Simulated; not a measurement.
**CH₄BrNSi: geometry optimisation**

Aim: relax CH₄BrNSi at this level.

The runs use an electronic-structure code; RKS PBE-D4/def2-SVPD.

### 1 Where the work starts

SMILES `C=N[SiH2]Br`, 8 atoms, charge 0, spin multiplicity 1.

Atoms are counted from 1 here; the program's logs count them from 0.

Bond lengths: C1–N2 1.276 Å, C1–H5 1.119 Å, C1–H6 1.112 Å, N2–Si3 1.768 Å, Si3–Br4 2.243 Å, Si3–H7 1.507 Å, Si3–H8 1.495 Å. Angles: N2–C1–H5 124.5°, N2–C1–H6 119.9°, H5–C1–H6 115.6°, C1–N2–Si3 123.2°, N2–Si3–Br4 107.3°, N2–Si3–H7 113.2°, N2–Si3–H8 108.2°, Br4–Si3–H7 107.7°, Br4–Si3–H8 108.4°, H7–Si3–H8 111.9°.

As a file:

```xyz
8
CH4BrNSi
C    -0.1877    1.5495    0.0678
N    -0.4149    0.4329    0.6418
Si    0.2527   -1.1014    0.0718
Br   -1.4730   -2.3746   -0.5851
H     0.4463    1.6753   -0.8450
H    -0.6350    2.4826    0.4739
H     1.1796   -0.9451   -1.1056
H     0.9243   -1.7764    1.2246
```

### 2 Relaxation

Contents of input.yaml:

```yaml
crystal:
  periodic: [false, false, false]
  atoms:
    - { symbol: C, position_ang: [-0.187729, 1.549499, 0.067843] }
    - { symbol: "N", position_ang: [-0.414931, 0.432927, 0.641814] }
    - { symbol: Si, position_ang: [0.252674, -1.101356, 0.071822] }
    - { symbol: Br, position_ang: [-1.472969, -2.374564, -0.585084] }
    - { symbol: H, position_ang: [0.4463, 1.675257, -0.844976] }
    - { symbol: H, position_ang: [-0.635044, 2.482578, 0.473855] }
    - { symbol: H, position_ang: [1.179596, -0.945066, -1.105631] }
    - { symbol: H, position_ang: [0.924301, -1.776375, 1.224558] }
basis:
  gaussian: { orbitals: def2-SVPD }
hamiltonian:
  xc: pbe
  dispersion: d4
output:
  forces: true
relax:
  f_tol: 0.003
  max_steps: 120
```

Started as:

```sh
> dft run input.yaml --threads 1 --pin off --max-ram 2560MiB --backend cpu --events-out ev --progress --plain --runs-dir out
```

Log:

```text
Warning: RAYON_NUM_THREADS=1 ignored (pool sized by the plan → 1); use --threads N
The last accepted step is kept in <dir> (removed where the run ends without a failure and the disk answers)
Engine: dft, aarch64-unknown-linux-gnu
Functional definition: PBE
  parameter kappa = 0.804
  parameter beta = 0.06672455060314922
  exchange = pbe_x(kappa = kappa, mu = beta*pi^2/3)
  correlation = pbe_c(beta = beta)
1267 factors; their error is unknown
mean field evaluation 1: about -80480.8764 eV, gradient 4.9e1 eV
mean field evaluation 2: about -80455.9116 eV, gradient 1.1e2 eV
mean field evaluation 4: about -80485.9999 eV, gradient 1.4e1 eV
mean field evaluation 8: about -80486.4368 eV, gradient 2.2e-1 eV
mean field evaluation 16: about -80486.4369 eV, gradient 1.7e-5 eV
mean field -80486.43693566 eV, -2957.8220017189 hartree, gradient 1.7e-5 eV, S^2 0.000000; 0 other end points of the search recorded, 0 dependent functions left out
the calculation of the forces begins
reference -80486.43698899 eV, -2957.8220036789 hartree; 33, 33 occupied and 104, 104 virtual orbitals, 1267 factors
relax step   1: F+E_penalty+E_count = -80486.61845806 eV  Δ(F+E_penalty+E_count) = +0.000e0 eV  max|allowed force component| = 1.289e-2 eV/Å  Δτ_max = 0.0000 Å  (28 SCF iters, accepted)
these checks for a lower state are left out or cut short: starts, cluster_reference, orbital_swaps, neighbouring_geometries, increment
1267 factors; their error is unknown
mean field -80486.43699005 eV, -2957.8220037181 hartree, gradient 1.4e-5 eV, S^2 0.000000; 0 other end points of the search recorded, 0 dependent functions left out
the calculation of the forces begins
reference -80486.43704339 eV, -2957.8220056780 hartree; 33, 33 occupied and 104, 104 virtual orbitals, 1267 factors
relax step   2: F+E_penalty+E_count = -80486.61848872 eV  Δ(F+E_penalty+E_count) = -3.066e-5 eV  max|allowed force component| = 9.370e-3 eV/Å  Δτ_max = 0.0036 Å  (32 SCF iters, accepted)
these checks for a lower state are left out or cut short: starts, cluster_reference, orbital_swaps, neighbouring_geometries, increment
1267 factors; their error is unknown
mean field -80486.43701281 eV, -2957.8220045542 hartree, gradient 1.4e-5 eV, S^2 0.000000; 0 other end points of the search recorded, 0 dependent functions left out
the calculation of the forces begins
reference -80486.43706614 eV, -2957.8220065141 hartree; 33, 33 occupied and 104, 104 virtual orbitals, 1267 factors
relax step   3: F+E_penalty+E_count = -80486.61848419 eV  Δ(F+E_penalty+E_count) = +4.528e-6 eV  max|allowed force component| = 1.588e-2 eV/Å  Δτ_max = 0.0018 Å  (32 SCF iters, rejected (line search))
these checks for a lower state are left out or cut short: starts, cluster_reference, orbital_swaps, neighbouring_geometries, increment
1267 factors; their error is unknown
mean field evaluation 32: about -80486.4917 eV, gradient 2.2e-1 eV
mean field -80486.43701531 eV, -2957.8220046461 hartree, gradient 5.9e-5 eV, S^2 0.000000; 0 other end points of the search recorded, 0 dependent functions left out
the calculation of the forces begins
reference -80486.43706864 eV, -2957.8220066060 hartree; 33, 33 occupied and 104, 104 virtual orbitals, 1267 factors
relax step   4: F+E_penalty+E_count = -80486.61849844 eV  Δ(F+E_penalty+E_count) = -9.723e-6 eV  max|allowed force component| = 2.912e-3 eV/Å  Δτ_max = 0.0007 Å  (19 SCF iters, accepted)
1267 factors; their error is unknown
mean field -80486.43701531 eV, -2957.8220046461 hartree, gradient 5.9e-5 eV, S^2 0.000000; 1 other end points of the search recorded, 0 dependent functions left out
the calculation of the forces begins
reference -80486.43706864 eV, -2957.8220066060 hartree; 33, 33 occupied and 104, 104 virtual orbitals, 1267 factors
Total energy: -80486.61855177 eV, -2957.8286759882 hartree
Atom 0 at    -0.187592     1.550015     0.067971 Å, force    -0.002480    -0.000228     0.002745 eV/Å
Atom 1 at    -0.414224     0.433466     0.642163 Å, force     0.002292    -0.002912    -0.002459 eV/Å
Atom 2 at     0.252890    -1.100668     0.072204 Å, force    -0.000446     0.002371     0.001569 eV/Å
Atom 3 at    -1.470415    -2.376926    -0.586057 Å, force    -0.000699    -0.000659    -0.000233 eV/Å
Atom 4 at     0.444190     1.675415    -0.846724 Å, force     0.000872     0.000000    -0.001047 eV/Å
Atom 5 at    -0.632682     2.483507     0.475388 Å, force     0.000910     0.000298    -0.000469 eV/Å
Atom 6 at     1.178427    -0.945302    -1.106132 Å, force    -0.000124     0.000203     0.000525 eV/Å
Atom 7 at     0.921604    -1.776606     1.225388 Å, force    -0.000325     0.000927    -0.000630 eV/Å
Dipole moment:     0.310601     0.372182    -0.117972 e Å
```

Wall time 24 s (1 thread of Arm Neoverse V1, shared host); peak memory 0.17 GiB.

The steps of the relaxation:

| step | energy from step 1 (eV) | largest force component (eV/Å) |
| --- | --- | --- |
| 1 | 0.0000 | 0.0129 |
| 2 | 0.0000 | 0.0094 |
| 3 | 0.0000 | 0.0159 |
| 4 | 0.0000 | 0.0029 |

Bonds that changed most:

| bond | before (Å) | after (Å) | change (Å) |
| --- | --- | --- | --- |
| Si3–H8 | 1.495 | 1.495 | -0.001 |
| Si3–Br4 | 2.243 | 2.243 | +0.000 |
| N2–Si3 | 1.768 | 1.767 | -0.000 |
| Si3–H7 | 1.507 | 1.506 | -0.000 |
| C1–H5 | 1.119 | 1.119 | +0.000 |
| C1–H6 | 1.112 | 1.112 | -0.000 |
| C1–N2 | 1.276 | 1.276 | -0.000 |

### 3 Results

| quantity | value |
| --- | --- |
| energy gained | 0.0000 eV |
| root mean square move | 0.002 Å |
| dipole moment | 2.40 D |

**Reading.** Bond lengths: C1–N2 1.276 Å, C1–H5 1.119 Å, C1–H6 1.112 Å, N2–Si3 1.767 Å, Si3–Br4 2.243 Å, Si3–H7 1.506 Å, Si3–H8 1.495 Å. Angles: N2–C1–H5 124.5°, N2–C1–H6 119.9°, H5–C1–H6 115.6°, C1–N2–Si3 123.2°, N2–Si3–Br4 107.4°, N2–Si3–H7 113.2°, N2–Si3–H8 108.2°, Br4–Si3–H7 107.5°, Br4–Si3–H8 108.2°, H7–Si3–H8 112.0°. No frequencies were computed here.
